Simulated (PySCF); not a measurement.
# C4H14AsB: NMR shifts at several levels of theory


Computed with PySCF 2.14.0, with density-fitted response routines of our own, on a single molecule in the gas phase. Atoms count from 0, in the outputs and in this text.

### 1 The molecule as given

20 atoms, charge 0, multiplicity 1; geometry from: GFN2-xTB.

Bonds of the start (Å): C0–C1 1.52, C1–C2 1.54, C2–B3 1.58, B3–C4 1.57, C0–H6 1.09, C0–H7 1.09, C0–H8 1.09, C1–H9 1.09, C1–H10 1.10, C2–H11 1.10, C2–H12 1.09, B3–H13 1.17, C4–H14 1.09, C4–H15 1.09, C4–H16 1.09, As5–H17 1.50, As5–H18 1.49, As5–H19 1.49.

### 2 Geometry optimisation at PBE0-D3(BJ)/def2-SVP

The job: settings as JSON, then the geometry in Å.

```
{"job": {"xc": "PBE0", "basis": "def2-SVP", "d3": "d3bj", "grid": 1, "kind": "geom"}, "charge": 0, "multiplicity": 1}
C     -2.338076     0.993602    -0.030092
C     -1.502952    -0.104785     0.614264
C     -0.620272    -0.824867    -0.414936
B      0.312031    -1.909167     0.250179
C      1.867507    -1.797012     0.090464
As     1.543562     2.068170     0.068318
H     -2.967555     1.484112     0.709389
H     -1.684740     1.743198    -0.479479
H     -2.977687     0.584196    -0.809301
H     -2.156987    -0.827343     1.105664
H     -0.860327     0.340999     1.380885
H     -0.044190    -0.065585    -0.960152
H     -1.282737    -1.298628    -1.145487
H     -0.166288    -2.755451     0.906340
H      2.420238    -2.713779     0.279177
H      2.206255    -1.064001     0.829897
H      2.169426    -1.401026    -0.878654
H      1.062692     2.632636    -1.230440
H      2.250249     3.355658     0.343818
H      2.764704     1.569750    -0.632890
```

The program printed:

```text
step   0  E = -2420.64094537  max force = 0.020934
step   1  E = -2420.64595527  max force = 0.004628
step   2  E = -2420.64621672  max force = 0.001085
step   3  E = -2420.64628687  max force = 0.001754
step   4  E = -2420.64640678  max force = 0.001846
step   5  E = -2420.64666972  max force = 0.002314
step   6  E = -2420.64686080  max force = 0.002944
step   7  E = -2420.64701188  max force = 0.002510
step   8  E = -2420.64716748  max force = 0.001332
step   9  E = -2420.64725408  max force = 0.001392
step  10  E = -2420.64733388  max force = 0.001385
step  11  E = -2420.64741115  max force = 0.001078
step  12  E = -2420.64748766  max force = 0.000748
step  13  E = -2420.64756592  max force = 0.001194
step  14  E = -2420.64763693  max force = 0.001299
step  15  E = -2420.64770652  max force = 0.001130
step  16  E = -2420.64778329  max force = 0.000876
step  17  E = -2420.64783796  max force = 0.000880
step  18  E = -2420.64790660  max force = 0.000935
step  19  E = -2420.64796502  max force = 0.000705
step  20  E = -2420.64802518  max force = 0.000950
step  21  E = -2420.64808669  max force = 0.001583
step  22  E = -2420.64817023  max force = 0.001807
step  23  E = -2420.64830511  max force = 0.002216
step  24  E = -2420.64843683  max force = 0.001057
step  25  E = -2420.64849268  max force = 0.001211
step  26  E = -2420.64858927  max force = 0.005832
step  27  E = -2420.64896371  max force = 0.011331
step  28  E = -2420.64456306  max force = 0.015386
step  29  E = -2420.65162340  max force = 0.006796
step  30  E = -2420.64789310  max force = 0.026114
step  31  E = -2420.65328267  max force = 0.011809
step  32  E = -2420.65412084  max force = 0.010732
step  33  E = -2420.65485684  max force = 0.010258
step  34  E = -2420.65668343  max force = 0.007401
step  35  E = -2420.65640458  max force = 0.013933
step  36  E = -2420.65769030  max force = 0.001930
step  37  E = -2420.65780438  max force = 0.001906
step  38  E = -2420.65777811  max force = 0.002888
step  39  E = -2420.65804782  max force = 0.000665
step  40  E = -2420.65810209  max force = 0.000735
step  41  E = -2420.65817624  max force = 0.000738
step  42  E = -2420.65820673  max force = 0.000270
step  43  E = -2420.65821262  max force = 0.000219
optimisation converged
```

It took 11 min on 1 thread, shared host.

Relaxation path: (not every step is listed)

```
step  energy from step 0 (eV)  largest force component (eV/Å)
   0                   0.0000                          1.0765
   1                  -0.1363                          0.2380
   2                  -0.1434                          0.0558
   3                  -0.1453                          0.0902
   4                  -0.1486                          0.0949
   5                  -0.1558                          0.1190
   6                  -0.1610                          0.1514
   7                  -0.1651                          0.1291
   8                  -0.1693                          0.0685
  11                  -0.1759                          0.0554
  14                  -0.1821                          0.0668
  17                  -0.1876                          0.0453
  20                  -0.1927                          0.0489
  23                  -0.2003                          0.1140
  26                  -0.2080                          0.2999
  29                  -0.2906                          0.3495
  32                  -0.3585                          0.5519
  35                  -0.4207                          0.7165
  38                  -0.4580                          0.1485
  39                  -0.4654                          0.0342
  40                  -0.4669                          0.0378
  41                  -0.4689                          0.0379
  42                  -0.4697                          0.0139
  43                  -0.4699                          0.0113
```

Close pairs (by a distance rule), those that changed most:

```
   bond  before (Å)  after (Å)  change (Å)
 B3–As5       4.168      2.156      -2.011
 B3–H13       1.173      1.231      +0.058
  B3–C4       1.568      1.611      +0.043
  C2–B3       1.577      1.610      +0.033
As5–H19       1.494      1.515      +0.021
 C4–H14       1.087      1.105      +0.018
As5–H18       1.494      1.511      +0.017
As5–H17       1.496      1.512      +0.016
```

The end geometry stands in the next job.

```
                         at the end point                value
  point group (found at 0.08 Å tolerance)                   C1
rotational constants (GHz, main isotopes)  2.878, 1.114, 0.850
                        dipole moment (D)                 3.14
```

### 3 NMR shieldings: HF/pcSseg-1

The job: settings as JSON, then the geometry in Å.

```
{"job": {"kind": "nmr", "xc": "HF", "basis": "pcSseg-1", "pop": false}, "charge": 0, "multiplicity": 1}
C     -2.720063     0.568347    -1.504906
C     -1.544613     0.578909    -0.539002
C     -0.371833    -0.295339    -0.970327
B      0.859791    -0.445140     0.056212
C      2.143091    -1.269832    -0.462024
As     1.618592     1.543617     0.401420
H     -3.546718     1.209276    -1.159581
H     -2.417599     0.922612    -2.504061
H     -3.118491    -0.451762    -1.628992
H     -1.884169     0.260744     0.462500
H     -1.205229     1.626034    -0.409254
H     -0.019223     0.025818    -1.969924
H     -0.741159    -1.328278    -1.125718
H      0.532700    -0.678841     1.219551
H      1.827300    -2.320625    -0.588890
H      2.994170    -1.286789     0.238526
H      2.518550    -0.940219    -1.446265
H      0.871933     2.550062     1.246729
H      2.950691     1.622975     1.110771
H      1.949617     2.454322    -0.763110
```

With the program's defaults for keys left out, this is: GIAO HF/pcSseg-1 NMR shielding, non-relativistic, gas phase.

The program printed:

```text
final grid: 144328 points
cycle   1  E = -2418.0986165476  dE = -1.763e-01  |g| = 5.681e-01  |ddm| = 3.673e+00
cycle   2  E = -2418.1721770255  dE = -7.356e-02  |g| = 2.440e-01  |ddm| = 6.010e-01
cycle   3  E = -2418.1802571806  dE = -8.080e-03  |g| = 7.366e-02  |ddm| = 2.079e-01
cycle   4  E = -2418.1815526623  dE = -1.295e-03  |g| = 8.684e-03  |ddm| = 8.004e-02
cycle   5  E = -2418.1815874905  dE = -3.483e-05  |g| = 2.328e-03  |ddm| = 1.610e-02
cycle   6  E = -2418.1815900555  dE = -2.565e-06  |g| = 6.981e-04  |ddm| = 5.053e-03
cycle   7  E = -2418.1815903010  dE = -2.456e-07  |g| = 1.780e-04  |ddm| = 1.644e-03
cycle   8  E = -2418.1815903155  dE = -1.447e-08  |g| = 4.638e-05  |ddm| = 4.457e-04
cycle   9  E = -2418.1815903169  dE = -1.371e-09  |g| = 1.217e-05  |ddm| = 1.344e-04
cycle  10  E = -2418.1815903170  dE = -1.096e-10  |g| = 3.859e-06  |ddm| = 3.608e-05
converged SCF energy = -2418.1815903170

GIAO shielding tensors (ppm)
atom      isotropic    diamagn.    paramagn.     s11        s22        s33       span
  0 C      171.157     241.678     -70.521    157.793    165.178    190.501     32.707
  1 C      165.519     244.929     -79.411    156.563    162.387    177.606     21.043
  2 C      167.089     250.067     -82.978    155.311    161.265    184.691     29.380
  3 B      121.490     177.583     -56.093     98.262    132.430    133.777     35.515
  4 C      185.480     248.560     -63.080    177.918    186.485    192.037     14.118
  5 As    1769.115    2879.120   -1110.005   1707.941   1727.958   1871.447    163.506
  6 H       30.541      27.394       3.147     25.548     27.668     38.407     12.859
  7 H       30.786      28.425       2.361     26.373     29.245     36.740     10.366
  8 H       30.676      28.230       2.446     26.285     28.656     37.087     10.802
  9 H       30.462      32.012      -1.550     24.974     30.836     35.577     10.603
 10 H       31.375      33.276      -1.901     24.751     33.230     36.144     11.392
 11 H       31.630      33.674      -2.043     27.779     31.768     35.345      7.566
 12 H       31.213      33.182      -1.969     26.001     31.058     36.580     10.579
 13 H       29.196      29.134       0.061     27.350     27.778     32.460      5.110
 14 H       31.224      30.165       1.059     26.332     28.450     38.891     12.559
 15 H       31.677      30.529       1.148     26.659     29.643     38.729     12.070
 16 H       31.808      30.809       0.999     28.067     30.063     37.293      9.226
 17 H       27.831      30.324      -2.493     20.769     22.746     39.978     19.208
 18 H       28.217      29.896      -1.679     21.604     22.333     40.714     19.110
 19 H       28.216      30.281      -2.065     21.880     22.774     39.995     18.115
```

Wall time 19 s (1 thread, shared host).

The references, computed at this level on geometries of the same kind, shield at (ppm): 1H TMS 31.69, 13C TMS 190.8, 11B BF3·OEt2 115.3, 75As AsH3 1983. Their shielding less the atom's gives the shift. The references are single molecules in the gas phase. Shifts against hydride references such as AlH4− lie on their own scale. Atoms listed in one row are averaged.

```
        atoms                              environment  σ (ppm)  δ (ppm)
           C1                                  sp3 CH2    165.5     25.3
           C2                      sp3 CH2 bonded to B    167.1     23.8
           C0                            methyl carbon    171.2     19.7
           C4                methyl carbon bonded to B    185.5      5.4
H17, H18, H19       hydrogen on an arsenic bonded to B    28.09     3.60
          H13    hydrogen on a boron bonded to 2 C, As    29.20     2.49
           H9                   hydrogen on an sp3 CH2    30.46     1.22
   H6, H7, H8              hydrogen on a methyl carbon    30.67     1.02
          H12       hydrogen on an sp3 CH2 bonded to B    31.21     0.47
          H10                   hydrogen on an sp3 CH2    31.38     0.31
H14, H15, H16  hydrogen on a methyl carbon bonded to B    31.57     0.12
          H11       hydrogen on an sp3 CH2 bonded to B    31.63     0.06
           B3               boron bonded to 2 C, As, H    121.5     -6.2
          As5                 arsenic bonded to B, 3 H     1769      214
```

### 4 Nuclear shieldings: LDA/pcSseg-1

The job, as its differences from that of step 3:

```diff
@@ -1,2 +1,2 @@
-{"job": {"kind": "nmr", "xc": "HF", "basis": "pcSseg-1", "pop": false}, "charge": 0, "multiplicity": 1}
+{"job": {"kind": "nmr", "xc": "LDA", "basis": "pcSseg-1", "pop": false}, "charge": 0, "multiplicity": 1}
 C     -2.720063     0.568347    -1.504906
```

Level: GIAO LDA/pcSseg-1 NMR shielding, non-relativistic, gas phase.

The program printed:

```text
coarse grid: 67840 points
cycle   1  E = -2415.9755521555  dE = -6.858e-01  |g| = 1.253e+00  |ddm| = 3.850e+00
cycle   2  E = -2415.1971290395  dE =  7.784e-01  |g| = 1.985e+00  |ddm| = 3.356e+00
cycle   3  E = -2416.1623701331  dE = -9.652e-01  |g| = 3.769e-01  |ddm| = 3.041e+00
cycle   4  E = -2416.2029039627  dE = -4.053e-02  |g| = 1.284e-01  |ddm| = 6.508e-01
cycle   5  E = -2416.2059654603  dE = -3.061e-03  |g| = 6.312e-02  |ddm| = 1.572e-01
cycle   6  E = -2416.2069947688  dE = -1.029e-03  |g| = 6.473e-03  |ddm| = 6.104e-02
cycle   7  E = -2416.2070035719  dE = -8.803e-06  |g| = 1.586e-03  |ddm| = 9.034e-03
final grid: 144328 points
cycle   8  E = -2416.2070442332  dE =  3.247e-07  |g| = 2.158e-03  |ddm| = 5.311e-03
cycle   9  E = -2416.2070427730  dE =  1.460e-06  |g| = 3.258e-03  |ddm| = 4.981e-03
cycle  10  E = -2416.2070454677  dE = -2.695e-06  |g| = 2.778e-04  |ddm| = 2.861e-03
cycle  11  E = -2416.2070454899  dE = -2.212e-08  |g| = 4.928e-05  |ddm| = 3.756e-04
cycle  12  E = -2416.2070454905  dE = -6.075e-10  |g| = 1.156e-05  |ddm| = 6.528e-05
converged SCF energy = -2416.2070454905

GIAO shielding tensors (ppm)
atom      isotropic    diamagn.    paramagn.     s11        s22        s33       span
  0 C      160.793     244.756     -83.962    144.527    152.915    184.938     40.411
  1 C      149.458     247.906     -98.448    137.606    146.573    164.195     26.590
  2 C      148.475     250.312    -101.837    133.091    141.746    170.588     37.497
  3 B      101.470     186.145     -84.675     72.364    111.063    120.985     48.621
  4 C      175.797     248.572     -72.776    166.003    176.446    184.941     18.939
  5 As    1637.774    2879.264   -1241.490   1568.670   1607.123   1737.529    168.859
  6 H       29.616      26.789       2.828     24.846     26.954     37.049     12.203
  7 H       29.932      28.114       1.818     25.993     28.392     35.411      9.418
  8 H       29.884      27.969       1.915     26.003     27.832     35.817      9.813
  9 H       29.219      31.745      -2.526     24.137     30.017     33.503      9.366
 10 H       29.957      32.759      -2.802     23.553     31.738     34.581     11.028
 11 H       30.282      32.808      -2.526     27.147     30.743     32.957      5.810
 12 H       29.969      32.293      -2.323     25.437     30.106     34.366      8.929
 13 H       27.419      29.397      -1.977     25.404     26.111     30.743      5.339
 14 H       30.341      29.188       1.152     25.787     27.659     37.576     11.790
 15 H       30.696      29.441       1.254     25.955     28.871     37.262     11.307
 16 H       30.786      29.902       0.884     27.461     29.110     35.787      8.325
 17 H       26.489      29.055      -2.566     19.314     21.447     38.706     19.392
 18 H       27.191      28.496      -1.305     20.925     21.279     39.370     18.445
 19 H       27.154      28.984      -1.830     20.707     21.861     38.894     18.187
```

Run time: 39 s. Hardware: 1 thread, shared host.

In short: δ C2 32.2, C1 31.3, C0 19.9, C4 4.9, H17 3.88, H13 3.41 ppm (means over like atoms).

### 5 NMR shieldings: PBE/pcSseg-1

The job, as its differences from that of step 4:

```diff
@@ -1,2 +1,2 @@
-{"job": {"kind": "nmr", "xc": "LDA", "basis": "pcSseg-1", "pop": false}, "charge": 0, "multiplicity": 1}
+{"job": {"kind": "nmr", "xc": "PBE", "basis": "pcSseg-1", "pop": false}, "charge": 0, "multiplicity": 1}
 C     -2.720063     0.568347    -1.504906
```

Level: GIAO PBE/pcSseg-1 NMR shielding, non-relativistic, gas phase.

The program printed:

```text
coarse grid: 67840 points
cycle   1  E = -2420.4830884223  dE = -7.018e-01  |g| = 1.164e+00  |ddm| = 3.850e+00
cycle   2  E = -2419.8791295988  dE =  6.040e-01  |g| = 1.786e+00  |ddm| = 3.069e+00
cycle   3  E = -2420.6555816699  dE = -7.765e-01  |g| = 3.171e-01  |ddm| = 2.676e+00
cycle   4  E = -2420.6842351021  dE = -2.865e-02  |g| = 1.119e-01  |ddm| = 5.505e-01
cycle   5  E = -2420.6866540678  dE = -2.419e-03  |g| = 4.807e-02  |ddm| = 1.379e-01
cycle   6  E = -2420.6872600046  dE = -6.059e-04  |g| = 5.715e-03  |ddm| = 5.000e-02
cycle   7  E = -2420.6872662785  dE = -6.274e-06  |g| = 1.319e-03  |ddm| = 7.117e-03
final grid: 144328 points
cycle   8  E = -2420.6873292568  dE =  8.490e-08  |g| = 1.787e-03  |ddm| = 5.087e-03
cycle   9  E = -2420.6873284511  dE =  8.057e-07  |g| = 2.639e-03  |ddm| = 4.145e-03
cycle  10  E = -2420.6873300247  dE = -1.574e-06  |g| = 1.911e-04  |ddm| = 2.318e-03
cycle  11  E = -2420.6873300356  dE = -1.086e-08  |g| = 4.585e-05  |ddm| = 2.733e-04
cycle  12  E = -2420.6873300360  dE = -4.588e-10  |g| = 7.264e-06  |ddm| = 4.912e-05
converged SCF energy = -2420.6873300360

GIAO shielding tensors (ppm)
atom      isotropic    diamagn.    paramagn.     s11        s22        s33       span
  0 C      159.037     243.788     -84.751    143.822    151.092    182.198     38.376
  1 C      148.208     247.347     -99.139    136.841    145.012    162.771     25.929
  2 C      149.014     249.714    -100.699    134.636    142.373    170.034     35.397
  3 B      104.141     186.161     -82.019     76.460    114.141    121.823     45.363
  4 C      174.050     247.672     -73.622    164.955    174.297    182.899     17.945
  5 As    1625.939    2879.394   -1253.454   1558.403   1591.887   1727.527    169.124
  6 H       29.972      27.022       2.950     25.419     27.391     37.106     11.686
  7 H       30.298      28.415       1.884     26.533     28.805     35.557      9.024
  8 H       30.246      28.301       1.946     26.529     28.272     35.939      9.409
  9 H       29.635      32.267      -2.632     24.755     30.423     33.727      8.972
 10 H       30.368      33.196      -2.828     24.186     32.118     34.799     10.614
 11 H       30.683      33.259      -2.577     27.593     31.166     33.289      5.696
 12 H       30.378      32.762      -2.384     25.959     30.538     34.636      8.677
 13 H       27.970      29.993      -2.023     26.021     26.691     31.198      5.177
 14 H       30.702      29.604       1.098     26.358     28.143     37.605     11.246
 15 H       31.047      29.778       1.269     26.489     29.275     37.377     10.889
 16 H       31.146      30.290       0.856     27.965     29.507     35.966      8.001
 17 H       27.059      29.827      -2.768     20.095     22.125     38.956     18.862
 18 H       27.713      29.210      -1.497     21.563     21.954     39.623     18.060
 19 H       27.664      29.720      -2.056     21.379     22.503     39.109     17.729
```

It took 45 s on 1 thread, shared host.

This run: δ C1 31.8, C2 31.0, C0 21.0, C4 6.0, H17 3.72, H13 3.23 ppm (means over like atoms).

### 6 NMR shieldings: BLYP/pcSseg-1

The job, as its differences from that of step 5:

```diff
@@ -1,2 +1,2 @@
-{"job": {"kind": "nmr", "xc": "PBE", "basis": "pcSseg-1", "pop": false}, "charge": 0, "multiplicity": 1}
+{"job": {"kind": "nmr", "xc": "BLYP", "basis": "pcSseg-1", "pop": false}, "charge": 0, "multiplicity": 1}
 C     -2.720063     0.568347    -1.504906
```

Level: GIAO BLYP/pcSseg-1 NMR shielding, non-relativistic, gas phase.

The program printed:

```text
coarse grid: 67840 points
cycle   1  E = -2421.0042155163  dE = -6.941e-01  |g| = 1.199e+00  |ddm| = 3.861e+00
cycle   2  E = -2420.3202928475  dE =  6.839e-01  |g| = 1.888e+00  |ddm| = 3.248e+00
cycle   3  E = -2421.1874852432  dE = -8.672e-01  |g| = 3.307e-01  |ddm| = 2.872e+00
cycle   4  E = -2421.2182832267  dE = -3.080e-02  |g| = 1.205e-01  |ddm| = 5.820e-01
cycle   5  E = -2421.2210820874  dE = -2.799e-03  |g| = 5.229e-02  |ddm| = 1.498e-01
cycle   6  E = -2421.2218066337  dE = -7.245e-04  |g| = 6.038e-03  |ddm| = 5.577e-02
cycle   7  E = -2421.2218135882  dE = -6.954e-06  |g| = 1.457e-03  |ddm| = 7.480e-03
final grid: 144328 points
cycle   8  E = -2421.2218590174  dE =  2.481e-07  |g| = 2.114e-03  |ddm| = 5.547e-03
cycle   9  E = -2421.2218577234  dE =  1.294e-06  |g| = 3.277e-03  |ddm| = 5.205e-03
cycle  10  E = -2421.2218600223  dE = -2.299e-06  |g| = 2.101e-04  |ddm| = 3.010e-03
cycle  11  E = -2421.2218600361  dE = -1.384e-08  |g| = 5.654e-05  |ddm| = 3.251e-04
cycle  12  E = -2421.2218600368  dE = -6.826e-10  |g| = 7.822e-06  |ddm| = 6.044e-05
converged SCF energy = -2421.2218600368

GIAO shielding tensors (ppm)
atom      isotropic    diamagn.    paramagn.     s11        s22        s33       span
  0 C      153.521     242.624     -89.103    138.107    145.277    177.179     39.072
  1 C      142.103     246.642    -104.540    130.843    138.752    156.713     25.870
  2 C      142.681     248.713    -106.032    127.720    136.000    164.322     36.602
  3 B       98.590     186.086     -87.496     70.468    108.464    116.839     46.371
  4 C      168.839     246.215     -77.376    159.667    168.672    178.178     18.511
  5 As    1585.611    2878.688   -1293.077   1516.552   1549.337   1690.945    174.394
  6 H       30.107      27.015       3.091     25.755     27.642     36.923     11.168
  7 H       30.432      28.532       1.900     26.861     28.997     35.440      8.579
  8 H       30.382      28.454       1.928     26.856     28.478     35.811      8.955
  9 H       29.786      32.529      -2.743     25.128     30.620     33.611      8.484
 10 H       30.504      33.393      -2.888     24.547     32.147     34.819     10.272
 11 H       30.827      33.303      -2.476     27.943     31.388     33.149      5.206
 12 H       30.537      32.845      -2.307     26.354     30.794     34.463      8.108
 13 H       28.171      30.525      -2.354     26.187     26.983     31.343      5.156
 14 H       30.864      29.668       1.196     26.746     28.435     37.412     10.666
 15 H       31.185      29.781       1.404     26.854     29.531     37.169     10.315
 16 H       31.293      30.369       0.924     28.327     29.730     35.824      7.497
 17 H       27.325      30.170      -2.845     20.476     22.481     39.016     18.540
 18 H       27.969      29.471      -1.503     21.915     22.320     39.672     17.757
 19 H       27.914      30.011      -2.098     21.741     22.852     39.148     17.407
```

Wall time 42 s (1 thread, shared host).

This run: δ C1 33.2, C2 32.6, C0 21.8, C4 6.5, H17 3.63, H13 3.19 ppm (means over like atoms).

[end of part 1 of 2]
